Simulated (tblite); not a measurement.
**C3H6B (SMILES B/C=C\[CH2]) at GFN1-xTB**

What is the vertical doublet–quartet gap of C3H6B at GFN1-xTB? 

The calculation is run with tblite 0.8.0.

14 further runs of the same task are left out: 14 set aside as unsound or not needed.

**1. The structure to begin with**

C3H6B: 10 atoms, total charge 0, spin state doublet. SMILES: `B/C=C\[CH2]`. The shape is that of a GFN2-xTB optimisation.

Bond lengths: B1–C2 1.522 Å, C2–C3 1.406 Å, C3–C4 1.358 Å, B1–H5 1.172 Å, B1–H6 1.170 Å, C2–H7 1.085 Å, C3–H8 1.086 Å, C4–H9 1.076 Å, C4–H10 1.075 Å. Some angles: B1–C2–C3 128.0°, C2–C3–C4 125.3°, B1–C2–H7 118.2°, C3–C2–H7 113.8°, C2–B1–H5 119.0°, C2–B1–H6 122.1°, C2–C3–H8 117.5°, C4–C3–H8 117.3°, C3–C4–H9 121.5°, C3–C4–H10 121.2°.

**2. Energy and forces at GFN1-xTB**

The input, input.xyz:

```xyz
10

B     -1.225050     0.730440    -0.872250
C     -0.425170    -0.543860    -0.640010
C      0.604960    -0.761100     0.291240
C      1.114050     0.177300     1.130320
H     -1.833160     0.845080    -1.867580
H     -1.267330     1.590570    -0.079690
H     -0.652390    -1.411160    -1.251940
H      1.039340    -1.755810     0.335020
H      1.906670    -0.055820     1.820290
H      0.738080     1.184370     1.134600
```

The input, xtb_job.py:

```python
import json
import numpy as np
from ase.io import read
from tblite.ase import TBLite
from ase.units import kJ, mol as mol_
from ase.units import Debye

mol = read("input.xyz")
start = mol.get_positions()

mol.calc = TBLite(
    method="GFN1-xTB",
    multiplicity=2,
    accuracy=0.1,
    spin_polarization=1.0,
)
print(f"Energy: {mol.get_potential_energy() / (kJ / mol_):.6f} kJ/mol")
print(f"Dipole: {np.linalg.norm(mol.get_dipole_moment()) / Debye:.4f} D")
print("Charges:", np.round(mol.get_charges(), 4))
print("Forces (eV/angstrom):")
for a, F in zip(mol, mol.get_forces()):
    print(f"{a.symbol:<2} {F[0]:11.6f} {F[1]:11.6f} {F[2]:11.6f}")
json.dump(dict(energy=mol.get_potential_energy(), forces=mol.get_forces().tolist(), dipole=mol.get_dipole_moment().tolist(), charges=mol.get_charges().tolist(),
               symbols=mol.get_chemical_symbols(), start=start.tolist(), final=mol.positions.tolist()), open("results.json", "w"))
```

On the command line:

```
$ python xtb_job.py
```

Log:

```text
------------------------------------------------------------
  cycle        total energy    energy error   density error
------------------------------------------------------------
      1     -10.86056883650  -1.1045345E+01   4.2839445E-01
      2     -10.86412498307  -3.5561466E-03   2.5952925E-01
      3     -10.86278860405   1.3363790E-03   2.8269123E-02
      4     -10.86530748627  -2.5188822E-03   1.1750121E-02
      5     -10.86536950037  -6.2014097E-05   6.5704394E-03
      6     -10.86538677430  -1.7273932E-05   3.5564329E-03
      7     -10.86539446478  -7.6904821E-06   5.1007787E-04
      8     -10.86539468859  -2.2380501E-07   2.3009136E-04
      9     -10.86539474972  -6.1132983E-08   9.7374160E-05
     10     -10.86539475061  -8.8414254E-10   4.5057957E-05
     11     -10.86539475546  -4.8514845E-09   7.2434812E-06
     12     -10.86539475547  -1.5853985E-11   3.2080584E-06
     13     -10.86539475549  -1.2855494E-11   7.5619129E-07
------------------------------------------------------------

 total:                                   0.006 sec
Energy: -28527.090005 kJ/mol
Dipole: 1.6653 D
Charges: [ 0.1582 -0.0828  0.0046 -0.0465 -0.085  -0.087   0.0306  0.0279  0.0377
  0.0421]
Forces (eV/angstrom):
B     0.307158   -0.492275    0.052704
C    -0.108667    0.093537   -0.041833
C    -0.031512   -0.042557   -0.029334
C    -0.019397    0.006176   -0.006952
H    -0.188114    0.047274   -0.276546
H     0.004311    0.283251    0.253627
H    -0.064858   -0.021548   -0.085736
H     0.021223   -0.098508   -0.029599
H     0.099965    0.000406    0.093904
H    -0.020109    0.224245    0.069765
```

Run time: 0.97 s. Hardware: 1 thread of Intel Xeon at 2.70GHz, shared host.

**3. The quartet at the same level**

input.xyz, as its differences from that of step 2:

```diff
@@ -1,3 +1,3 @@
 10
-
+start geometry
 B     -1.225050     0.730440    -0.872250
```

The input, job.py:

```python
import json
import numpy as np
from tblite.interface import Calculator
from tblite.interface import symbols_to_numbers

symbols = list(map(str, np.loadtxt("input.xyz", skiprows=2, usecols=0, dtype=str, ndmin=1)))
numbers = np.array(symbols_to_numbers(symbols))
positions = np.loadtxt("input.xyz", skiprows=2, usecols=(1, 2, 3), ndmin=2) / 0.5291772

tb = Calculator("GFN1-xTB", numbers, positions, charge=0, uhf=3)
tb.set("accuracy", 0.1)
tb.add("spin-polarization", 1.0)
sp = tb.singlepoint()

print(f"E(total): {sp.get('energy'):.8f} Eh")
eps = np.atleast_2d(sp.get("orbital-energies")) * 27.211386
occ = np.atleast_2d(sp.get("orbital-occupations"))
filled = occ.sum(axis=0) if eps.shape[0] == 1 else occ[0]
homo = np.nonzero(filled > 0.5)[0].max()
print(f"HOMO {eps[0, homo]:.4f} eV")
if homo + 1 < eps.shape[1]:
    print(f"LUMO {eps[0, homo + 1]:.4f} eV, gap {eps[0, homo + 1] - eps[0, homo]:.4f} eV")
mu = sp.get("dipole") * 2.541746
print(f"Dipole moment: {np.linalg.norm(mu):.4f} D, components " + " ".join(f"{c:.4f}" for c in mu))
q = sp.get("charges")
g = sp.get("gradient")
print("atom     charge      dE/dx        dE/dy        dE/dz   (Eh/bohr)")
for i, s in enumerate(symbols):
    print(f"{s:<2}{i + 1:<3} {q[i]:9.4f} {g[i, 0]:12.7f} {g[i, 1]:12.7f} {g[i, 2]:12.7f}")
print(f"gradient norm {np.linalg.norm(g):.6f} Eh/bohr")
out = {k: np.asarray(sp.get(k)).tolist() for k in ("energy", "gradient", "charges", "dipole", "orbital-energies", "orbital-occupations")}
out.update(symbols=symbols, positions=(positions * 0.529177210903).tolist())
json.dump(out, open("results.json", "w"))
```

On the command line:

```
$ python job.py
```

Log:

```text
------------------------------------------------------------
  cycle        total energy    energy error   density error
------------------------------------------------------------
      1     -10.69096773999  -1.0875744E+01   4.9507832E-01
      2     -10.69313168333  -2.1639433E-03   2.9807420E-01
      3     -10.67993828323   1.3193400E-02   7.7413065E-02
      4     -10.69496022404  -1.5021941E-02   1.7555105E-02
      5     -10.69514805939  -1.8783535E-04   1.1650247E-02
      6     -10.69464019520   5.0786420E-04   1.2691382E-02
      7     -10.69539947893  -7.5928373E-04   4.0037387E-03
      8     -10.69541761117  -1.8132246E-05   1.7183415E-03
      9     -10.69542235871  -4.7475341E-06   6.2767321E-04
     10     -10.69542265304  -2.9432754E-07   4.2941963E-04
     11     -10.69542295215  -2.9911306E-07   1.2433876E-04
     12     -10.69542296742  -1.5269137E-08   3.6835317E-05
     13     -10.69542296905  -1.6287149E-09   1.4792957E-05
     14     -10.69542296944  -3.9432457E-10   3.2984603E-06
     15     -10.69542296946  -1.5374368E-11   1.5557427E-06
------------------------------------------------------------

 total:                                   0.007 sec
E(total): -10.69542297 Eh
HOMO -7.4322 eV
LUMO -4.9930 eV, gap 2.4392 eV
Dipole moment: 0.3196 D, components -0.1856 -0.2483 -0.0779
atom     charge      dE/dx        dE/dy        dE/dz   (Eh/bohr)
B 1     -0.0561   -0.0021134    0.0139883    0.0094155
C 2     -0.0434   -0.0290899    0.0102779   -0.0254865
C 3     -0.0495    0.0391887    0.0386228    0.0553711
C 4     -0.0916   -0.0218662   -0.0411186   -0.0421666
H 5      0.0095    0.0074281   -0.0086249    0.0061396
H 6      0.0699    0.0011051   -0.0081670   -0.0067991
H 7      0.0562    0.0073993   -0.0015453    0.0023641
H 8      0.0411   -0.0009368    0.0019698    0.0023307
H 9      0.0304   -0.0020935   -0.0001640   -0.0019527
H 10     0.0334    0.0009786   -0.0052389    0.0007838
gradient norm 0.111005 Eh/bohr
```

Run time: 0.18 s. Hardware: 1 thread of Intel Xeon at 2.70GHz, shared host.

**4. Outcome**

Level: GFN1-xTB.

```
                                        quantity         value
                           doublet: total energy  -10.86539 Eh
                          doublet: dipole moment        1.67 D
               doublet: largest force on an atom    0.583 eV/Å
                           quartet: total energy  -10.69542 Eh
                          quartet: dipole moment        0.32 D
  quartet: HOMO energy (as the program lists it)      -7.43 eV
  quartet: LUMO energy (as the program lists it)      -4.99 eV
               quartet: largest force on an atom    4.014 eV/Å
vertical energy of the quartet above the doublet      4.625 eV
```

What this shows: At this shape the quartet lies 4.63 eV (107 kcal/mol) above the doublet. The largest force (doublet) is 0.58 eV/Å: the shape isn't a stationary point for this species at this level. Mulliken charges (doublet) run from -0.09 on H6 to +0.16 on B1. Mulliken charges (quartet) run from -0.09 on C4 to +0.07 on H6.
